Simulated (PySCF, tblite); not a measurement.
# C₃H₇BrSeSi: geometry, infrared bands and NMR shifts

Wanted: the infrared bands and NMR shifts of C₃H₇BrSeSi (`C=CC[Se][SiH2]Br`), by calculation.

Programs: tblite 0.8.0 and PySCF 2.14.0, with density-fitted response routines of our own. Each step states its level of theory. These are calculated values for one molecule in the gas phase, unless marked as measured. Atoms are numbered from 0 throughout.

**1. Starting geometry**

13 atoms, charge 0, multiplicity 1; geometry from: force field or distance geometry start.

Bonds of the start (Å): C0–C1 1.34, C1–C2 1.51, C2–Se3 1.94, Se3–Si4 2.28, Si4–Br5 2.25, C0–H6 1.09, C0–H7 1.09, C1–H8 1.07, C2–H9 1.11, C2–H10 1.10, Si4–H11 1.47, Si4–H12 1.47.

**2. Relaxing the molecule with GFN2-xTB**

The job: settings as JSON, then the geometry in Å.

```
{"job": {"kind": "relax", "xc": "GFN2-xTB", "basis": "xTB"}, "charge": 0, "multiplicity": 1}
C     -2.518800     0.095100     0.883800
C     -1.754100     0.450100    -0.153700
C     -0.244600     0.421100    -0.035100
Se     0.386700    -1.405800     0.096400
Si     2.565300    -0.738400     0.229500
Br     2.919200     0.338400     2.169700
H     -3.606600     0.137600     0.781600
H     -2.089300    -0.217900     1.832400
H     -2.204800     0.774000    -1.068700
H      0.176900     0.885300    -0.945500
H      0.065300     1.011000     0.845600
H      2.860000     0.161800    -0.899200
H      3.440300    -1.911800     0.159300
```

Command:

```bash
$ OMP_NUM_THREADS=1 python probes_run.py task.json out
```

One launch serves the whole session: the jobs run in the order shown.

The log of the run:

```text
step      E/eV     max force
  0    -517.23358    1.596
  1    -517.29274    0.895
  2    -517.32240    0.578
  3    -517.33443    0.252
  4    -517.34099    0.211
  5    -517.34855    0.230
  6    -517.35348    0.197
  7    -517.35708    0.168
  8    -517.36003    0.132
  9    -517.36228    0.128
 10    -517.36361    0.106
 11    -517.36448    0.106
 12    -517.36550    0.093
 13    -517.36694    0.124
 14    -517.36839    0.105
 15    -517.36954    0.078
 16    -517.37063    0.084
 17    -517.37219    0.135
 18    -517.37452    0.179
 19    -517.37716    0.183
 20    -517.37906    0.107
 21    -517.38024    0.097
 22    -517.38149    0.133
 23    -517.38323    0.136
 24    -517.38527    0.155
 25    -517.38727    0.116
 26    -517.38936    0.194
 27    -517.39199    0.249
 28    -517.39570    0.243
 29    -517.40031    0.177
 30    -517.40455    0.155
 31    -517.40775    0.154
 32    -517.40968    0.291
 33    -517.41252    0.152
 34    -517.41465    0.109
 35    -517.41680    0.091
 36    -517.41772    0.119
 37    -517.42020    0.142
 38    -517.42225    0.113
 39    -517.42398    0.092
 40    -517.42483    0.073
 41    -517.42546    0.063
 42    -517.42614    0.074
 43    -517.42681    0.082
 44    -517.42740    0.073
 45    -517.42793    0.062
 46    -517.42848    0.064
 47    -517.42902    0.065
 48    -517.42947    0.071
 49    -517.42980    0.051
 50    -517.43004    0.046
 51    -517.43019    0.028
 52    -517.43030    0.034
 53    -517.43041    0.036
 54    -517.43051    0.030
 55    -517.43060    0.030
 56    -517.43069    0.031
 57    -517.43082    0.038
 58    -517.43099    0.036
 59    -517.43118    0.033
 60    -517.43134    0.034
 61    -517.43148    0.034
 62    -517.43164    0.035
 63    -517.43184    0.030
 64    -517.43200    0.028
 65    -517.43210    0.026
 66    -517.43218    0.032
 67    -517.43226    0.030
 68    -517.43234    0.022
 69    -517.43239    0.016
 70    -517.43242    0.017
 71    -517.43245    0.015
 72    -517.43250    0.016
 73    -517.43254    0.018
 74    -517.43257    0.014
 75    -517.43259    0.012
 76    -517.43261    0.013
 77    -517.43265    0.015
 78    -517.43272    0.020
 79    -517.43281    0.027
 80    -517.43290    0.026
 81    -517.43299    0.027
 82    -517.43308    0.029
 83    -517.43317    0.021
 84    -517.43324    0.017
 85    -517.43329    0.021
 86    -517.43334    0.028
 87    -517.43344    0.039
 88    -517.43363    0.053
 89    -517.43394    0.061
 90    -517.43424    0.051
 91    -517.43443    0.037
 92    -517.43452    0.033
 93    -517.43458    0.026
 94    -517.43467    0.025
 95    -517.43477    0.027
 96    -517.43486    0.025
 97    -517.43490    0.016
 98    -517.43492    0.014
 99    -517.43494    0.008
```

Relaxation path: (not every step is listed)

| step | energy from step 0 (eV) | largest force (eV/Å) |
| --- | --- | --- |
| 0 | 0.0000 | 1.5958 |
| 1 | -0.0592 | 0.8953 |
| 2 | -0.0888 | 0.5778 |
| 3 | -0.1009 | 0.2519 |
| 4 | -0.1074 | 0.2113 |
| 5 | -0.1150 | 0.2297 |
| 6 | -0.1199 | 0.1969 |
| 7 | -0.1235 | 0.1683 |
| 8 | -0.1265 | 0.1318 |
| 16 | -0.1371 | 0.0837 |
| 24 | -0.1517 | 0.1552 |
| 32 | -0.1761 | 0.2913 |
| 40 | -0.1913 | 0.0729 |
| 48 | -0.1959 | 0.0708 |
| 56 | -0.1971 | 0.0310 |
| 64 | -0.1984 | 0.0281 |
| 72 | -0.1989 | 0.0162 |
| 80 | -0.1993 | 0.0259 |
| 88 | -0.2001 | 0.0529 |
| 94 | -0.2011 | 0.0249 |
| 95 | -0.2012 | 0.0267 |
| 96 | -0.2013 | 0.0249 |
| 97 | -0.2013 | 0.0162 |
| 98 | -0.2013 | 0.0145 |
| 99 | -0.2014 | 0.0082 |

Close pairs (by a distance rule), those that changed most:

| bond | before (Å) | after (Å) | change (Å) |
| --- | --- | --- | --- |
| C2–Se3 | 1.937 | 2.008 | +0.071 |
| C1–C2 | 1.514 | 1.481 | -0.034 |
| Si4–Br5 | 2.247 | 2.222 | -0.025 |
| C0–H6 | 1.093 | 1.076 | -0.017 |
| Si4–H11 | 1.473 | 1.457 | -0.016 |
| Se3–Si4 | 2.282 | 2.267 | -0.016 |
| Si4–H12 | 1.465 | 1.450 | -0.016 |
| C0–C1 | 1.337 | 1.322 | -0.015 |

The end geometry stands in the next job.

**3. Infrared spectrum with GFN2-xTB**

The job: settings as JSON, then the geometry in Å.

```
{"job": {"kind": "ir", "xc": "GFN2-xTB", "basis": "xTB"}, "charge": 0, "multiplicity": 1}
C     -2.623632     0.289365     0.915917
C     -1.783299     0.292870    -0.104206
C     -0.314854     0.408352     0.048277
Se     0.555591    -1.344122    -0.403502
Si     2.692453    -0.751721     0.065791
Br     2.806033     0.274569     2.033697
H     -3.686989     0.203844     0.773916
H     -2.278668     0.382349     1.933011
H     -2.143283     0.191987    -1.120358
H      0.105702     1.137396    -0.647286
H     -0.033446     0.646727     1.075399
H      3.224832     0.234248    -0.865502
H      3.475172    -1.965379     0.190912
```

The log of the run:

```text
mode    cm-1     km/mol
  1      27.7      1.46
  2      39.8      8.70
  3      71.1      1.98
  4      88.7      2.66
  5     118.2      3.23
  6     228.3      1.09
  7     354.9     29.33
  8     392.2      3.48
  9     433.5     45.10
 10     443.3     34.28
 11     497.4      3.17
 12     587.8     22.49
 13     677.3    207.36
 14     695.1    511.17
 15     739.2    254.04
 16     830.0      3.47
 17     901.1     12.93
 18     949.7      2.17
 19    1011.9     15.22
 20    1058.7      5.54
 21    1157.8     14.91
 22    1192.7     13.26
 23    1286.4      2.25
 24    1396.4      2.02
 25    1425.4      4.32
 26    1699.4      3.22
 27    2301.0    206.17
 28    2370.9    182.21
 29    2946.1     15.66
 30    2963.2     17.98
 31    3054.2     19.78
 32    3100.7     12.86
 33    3134.3     35.02
```

The strongest bands and the atoms that carry them (share of the mass-weighted mode):

| cm⁻¹ | km/mol | atoms |
| --- | --- | --- |
| 434 | 45.1 | Si4 56 %, H12 15 %, H11 13 %, Br5 12 % |
| 443 | 34.3 | Si4 33 %, H11 29 %, H12 28 % |
| 677 | 207.4 | H11 19 %, C1 19 %, C2 18 %, H6 14 % |
| 695 | 511.2 | H11 42 %, H12 28 % |
| 739 | 254.0 | H11 50 %, H12 46 % |
| 2301 | 206.2 | H11 97 % |
| 2371 | 182.2 | H12 97 % |
| 3134 | 35.0 | H6 70 %, H7 20 % |

**4. Shielding tensors: PBE0/pcSseg-1**

Same as in step 3 but for these lines:

```diff
@@ -1,2 +1,2 @@
-{"job": {"kind": "ir", "xc": "GFN2-xTB", "basis": "xTB"}, "charge": 0, "multiplicity": 1}
+{"job": {"kind": "nmr", "xc": "PBE0", "basis": "pcSseg-1"}, "charge": 0, "multiplicity": 1}
 C     -2.623632     0.289365     0.915917
```

With the program's defaults for keys left out, this is: GIAO PBE0/pcSseg-1 NMR shielding, non-relativistic, gas phase.

The log of the run:

```text
coarse grid: 53920 points
cycle   1  E = -5382.3239662322  dE = -1.720e+00  |g| = 9.750e-01  |ddm| = 3.520e+00
cycle   2  E = -5382.3271862825  dE = -3.220e-03  |g| = 5.582e-01  |ddm| = 7.228e-01
cycle   3  E = -5382.3615471520  dE = -3.436e-02  |g| = 1.737e-01  |ddm| = 5.726e-01
cycle   4  E = -5382.3695392711  dE = -7.992e-03  |g| = 4.500e-02  |ddm| = 2.190e-01
cycle   5  E = -5382.3699823428  dE = -4.431e-04  |g| = 8.298e-03  |ddm| = 4.530e-02
cycle   6  E = -5382.3699976792  dE = -1.534e-05  |g| = 2.093e-03  |ddm| = 9.014e-03
cycle   7  E = -5382.3699984228  dE = -7.436e-07  |g| = 1.055e-03  |ddm| = 2.576e-03
final grid: 109304 points
cycle   8  E = -5382.3699700909  dE =  4.660e-07  |g| = 1.762e-03  |ddm| = 2.786e-03
cycle   9  E = -5382.3699684320  dE =  1.659e-06  |g| = 3.069e-03  |ddm| = 4.043e-03
cycle  10  E = -5382.3699708742  dE = -2.442e-06  |g| = 1.872e-04  |ddm| = 2.523e-03
cycle  11  E = -5382.3699708803  dE = -6.086e-09  |g| = 1.257e-05  |ddm| = 1.784e-04
cycle  12  E = -5382.3699708803  dE = -4.547e-11  |g| = 4.549e-06  |ddm| = 2.165e-05
converged SCF energy = -5382.3699708803

GIAO shielding tensors (ppm)
atom      isotropic    diamagn.    paramagn.     s11        s22        s33       span
  0 C       58.851     253.269    -194.418    -55.071     74.229    157.394    212.465
  1 C       44.742     254.770    -210.029    -77.191     51.970    159.446    236.636
  2 C      148.904     250.108    -101.204    121.283    156.729    168.701     47.418
  3 Se    1826.591    3002.294   -1175.703   1563.600   1682.810   2233.363    669.763
  4 Si     348.727     877.269    -528.542    261.172    389.172    395.836    134.664
  5 Br    2692.612    3125.888    -433.276   2418.193   2794.528   2865.115    446.922
  6 H       26.145      28.041      -1.896     23.220     25.002     30.214      6.994
  7 H       25.900      31.183      -5.283     22.127     24.807     30.767      8.640
  8 H       25.372      30.587      -5.214     22.657     24.179     29.282      6.625
  9 H       28.136      31.828      -3.691     22.804     26.793     34.812     12.008
 10 H       28.098      32.950      -4.852     20.772     30.723     32.798     12.026
 11 H       25.493      27.416      -1.922     19.224     24.830     32.425     13.201
 12 H       25.835      26.719      -0.884     20.384     24.340     32.782     12.399
```

Wall time 68 s (1 thread of Arm Neoverse N1, shared host); peak memory 0.89 GiB.

Shifts follow as δ = σ(reference) − σ, with reference shieldings (ppm) from runs at the same level and on the same kind of geometry: 1H TMS 31.72, 13C TMS 186.9, 29Si TMS 349.2, 77Se Me2Se 1758, 79Br HBr 2622. The references are single molecules in the gas phase. Atoms listed in one row are averaged.

| atoms | environment | σ (ppm) | δ (ppm) |
| --- | --- | --- | --- |
| C1 | alkene CH | 44.7 | 142.2 |
| C0 | terminal =CH2 carbon | 58.9 | 128.1 |
| C2 | allylic sp3 CH2 bonded to Se | 148.9 | 38.0 |
| H8 | hydrogen on an alkene CH | 25.37 | 6.34 |
| H11, H12 | hydrogen on a silicon bonded to Br, Se | 25.66 | 6.05 |
| H7 | hydrogen on a terminal =CH2 carbon | 25.90 | 5.82 |
| H6 | hydrogen on a terminal =CH2 carbon | 26.14 | 5.57 |
| H9, H10 | hydrogen on an allylic sp3 CH2 bonded to Se | 28.12 | 3.60 |
| Se3 | selenium bonded to C, Si | 1827 | -68 |
| Si4 | silicon bonded to Br, Se, 2 H | 348.7 | 0.4 |
| Br5 | bromine bonded to Si | 2693 | -71 |

Charges from the same density, by scheme (e):

| atoms | Mulliken | IAO | Hirshfeld | ESP fit |
| --- | --- | --- | --- | --- |
| C0 | -0.13 | -0.30 | -0.09 | -0.46 |
| C1 | -0.20 | -0.14 | -0.05 | 0.08 |
| C2 | -0.28 | -0.34 | -0.08 | -0.53 |
| Se3 | -0.33 | -0.10 | -0.05 | -0.07 |
| Si4 | 0.71 | 0.58 | 0.28 | 0.01 |
| Br5 | -0.37 | -0.27 | -0.11 | -0.13 |

Mayer bond orders: C0–C1 1.97, C1–C2 1.04, C2–Se3 0.98, Se3–Si4 1.01, Si4–Br5 0.90.

The fields below are evaluated on a grid from the run's orbitals.

Frontier orbitals at PBE0/pcSseg-1, with the share of their density that lies nearest to each atom:

| orbital | energy (eV) | lies on |
| --- | --- | --- |
| HOMO | -6.89 | Se3 81 % |
| LUMO | -0.90 | Se3 24 %; C0, C2 about 13 % each; Si4 11 % |

ELF in a plane through or near 6 of the atoms.

Ten even steps from ' ' (0.00) to '@' (1.00):
```
                                                        
                                                        
          ..--======::..                                
        ..==**######++--..                              
        ::++%%%%%%%%##++::          ++++::              
        --**%%**==##%%**..        ##@@@@@@::            
        ..==####++**##--    ::    %%@@@@@@::            
          ..++######--    ::**::  ++@@@@%%--::..        
          ..--::--++::    --**==  ..++--==@@@@@@--      
        ::==..++**  ++--::==++====++##::++@@@@@@++      
        --==..%%%%..##++++##**####--%%##**@@@@@@--      
        ..--::  ..==##++==%%****##..====..==%%**        
          ..------++**##**++::..==%%@@%%..              
            ......::**%%##**..  --@@@@@@==              
                  ..**####++..  ::@@@@@@++              
                    ==**++--      --##==                
                      ....                              
                                                        
                                                        
                                                        
```
The map spans 12.7 Å across and 9.2 Å up, centred on the molecule. Atoms in the plane (x, y in Å): C0 (2.7, 0.4), C1 (1.8, -0.5), Si4 (-2.8, -0.1), H6 (3.7, 0.2), H7 (2.4, 1.5), H8 (2.1, -1.6).

On the surface of density 0.002 e/bohr³ the electrostatic potential runs from -0.74 V near Se3 to 1.20 V near H12.

**5. Results**

| quantity | value |
| --- | --- |
| strongest single infrared mode (GFN2-xTB) | 695 cm⁻¹, 511 km/mol |
| zero-point energy (GFN2-xTB) | 54.6 kcal/mol |
| 13C shifts against TMS (PBE0/pcSseg-1) | 142.2, 128.1, 38.0 ppm |
| 1H shifts against TMS (PBE0/pcSseg-1, means over atoms taken as alike) | 6.34, 6.05, 5.82, 5.57, 3.60 ppm |
| 77Se shifts against Me2Se (PBE0/pcSseg-1) | -68 ppm |
| 29Si shifts against TMS (PBE0/pcSseg-1) | 0.4 ppm |
| 79Br shifts against HBr (PBE0/pcSseg-1) | -71 ppm |
| surface potential, least and greatest | -0.74 V and 1.20 V |

**Reading.** Over 99 steps the energy fell by 0.201 eV; of the close pairs, C2–Se3 changed most, 1.937 to 2.008 Å. No mode is imaginary among the 33: a minimum at this level. GFN2-xTB is a fitted tight-binding method: band positions and strengths are rough. Its intensities can rank the bands wrongly. The most deshielded carbon is C1 (alkene CH), at 142.2 ppm: as expected for a trigonal carbon in a double bond. The most deshielded hydrogen is H8 (hydrogen on an alkene CH), at 6.34 ppm: a vinylic proton, deshielded by the sp2 carbon and the C=C anisotropy. At PBE0/pcSseg-1: Shielding is most anisotropic at Se3 (span 670 ppm, paramagnetic term -1176 ppm). By nearest atom (PBE0/pcSseg-1), the HOMO sits on Se3 81 % and the LUMO on Se3 24 %; C0, C2 about 13 % each. Spin-orbit coupling is left out, which matters for shieldings and couplings at and beside the heavy atoms.
